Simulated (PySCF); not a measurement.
# C2H4FNSi (SMILES N#CC[SiH2]F) at HF/ANO-RCC-VDZ (sfX2C)

Aim: the vertical ionisation energy of C2H4FNSi at HF/ANO-RCC-VDZ (sfX2C), from 2 runs. 

The calculation is run with PySCF 2.14.0.

### Step 1. Starting point

C2H4FNSi has 9 atoms, charge 0, and is taken as a singlet. SMILES: `N#CC[SiH2]F`. The coordinates come from a GFN2-xTB relaxation. This is one conformer, not always the lowest.

Bond lengths: N1–C2 1.144 Å, C2–C3 1.429 Å, C3–Si4 1.913 Å, Si4–F5 1.611 Å, C3–H6 1.093 Å, C3–H7 1.093 Å, Si4–H8 1.452 Å, Si4–H9 1.452 Å. Some angles: N1–C2–C3 178.8°, C2–C3–Si4 111.9°, C3–Si4–F5 104.0°, C2–C3–H6 108.5°, C2–C3–H7 108.5°, Si4–C3–H6 110.1°, Si4–C3–H7 110.0°, C3–Si4–H8 111.9°, C3–Si4–H9 111.8°, F5–Si4–H8 105.9°.

### Step 2. The energy at HF/ANO-RCC-VDZ (sfX2C)

run.py reads:

```python
from pyscf import gto

molecule = gto.M(
    atom='''
N        1.503500      -2.128930       0.860970
C        1.195660      -1.119080       0.420570
C        0.783360       0.136220      -0.123400
Si      -1.117240       0.345610      -0.072670
F       -1.366070       1.801200      -0.716030
H        1.141490       0.201070      -1.154080
H        1.263530       0.935560       0.446630
H       -1.788620      -0.596270      -0.950550
H       -1.615620       0.424600       1.288560
''',
    charge=0,
    verbose=3,
    basis='ano-rcc-vdz',
    max_memory=1860,
)

calc0 = molecule.RHF()
calc0 = calc0.x2c()
calc0.conv_tol = 1e-10
calc0.kernel()
if not calc0.converged:
    calc0 = calc0.newton().run(calc0.mo_coeff, calc0.mo_occ)

energy = calc0.e_tot
print('E = %.10f Eh' % energy)
```

Run with:

```
OMP_NUM_THREADS=1 python run.py
```

The log of the run:

```text
converged SCF energy = -521.623823238166
E = -521.6238232382 Eh
```

Wall time 4.5 s (1 thread of Intel Xeon Platinum 8488C (Sapphire Rapids), shared host); peak memory 0.16 GiB.

### Step 3. The doublet cation, same level

run.py reads:

```python
from pyscf import gto, scf

system = gto.M(
    atom='''
N      2.841203    -4.023095     1.626998
C      2.259470    -2.114755     0.794762
C      1.480336     0.257418    -0.233192
Si    -2.111278     0.653108    -0.137326
F     -2.581498     3.403775    -1.353101
H      2.157103     0.379967    -2.180895
H      2.387726     1.767952     0.844008
H     -3.380002    -1.126787    -1.796279
H     -3.053079     0.802378     2.435025
''',
    basis='ano-rcc-vdz',
    max_memory=1860,
    charge=1,
    verbose=3,
    spin=1,
    unit='bohr',
)

mf = scf.UHF(system)
mf = mf.sfx2c1e()
mf.conv_tol = 1e-10
mf.kernel()
if not mf.converged:
    mf = mf.newton().run(mf.mo_coeff, mf.mo_occ)

energy = mf.e_tot
print('E = %.10f Eh' % energy)
```

Run with:

```
OMP_NUM_THREADS=1 python run.py
```

The log of the run:

```text
converged SCF energy = -521.209383948254  <S^2> = 0.79921308  2S+1 = 2.048622
E = -521.2093839483 Eh
```

It took 4.8 s on 1 thread of Intel Xeon Platinum 8488C (Sapphire Rapids), shared host; peak memory 0.15 GiB.

### Step 4. What came out

Level: HF/ANO-RCC-VDZ (sfX2C).

| quantity | value |
| --- | --- |
| singlet C2H4FNSi: total energy | -521.62382 Eh |
| singlet C2H4FNSi: dipole moment | 1.45 D |
| singlet C2H4FNSi: HOMO energy | -12.49 eV |
| singlet C2H4FNSi: LUMO energy | 2.11 eV |
| singlet C2H4FNSi: HOMO–LUMO gap | 14.60 eV |
| doublet cation: total energy | -521.20938 Eh |
| doublet cation: HOMO energy (highest over α and β) | -19.05 eV |
| doublet cation: LUMO energy (lowest over α and β) | -10.21 eV |
| doublet cation: ⟨S²⟩ | 0.799 |
| vertical ionisation energy (to the doublet cation) | 11.277 eV |

In words: The vertical ionisation energy comes to 11.28 eV (1088 kJ/mol). −ε(HOMO) before ionisation, 12.49 eV, is 1.22 eV above this ionisation energy. Mulliken charges (singlet C2H4FNSi) run from -0.76 on C3 to +1.51 on Si4. Mulliken charges (doublet cation) run from -0.73 on C3 to +1.49 on Si4.
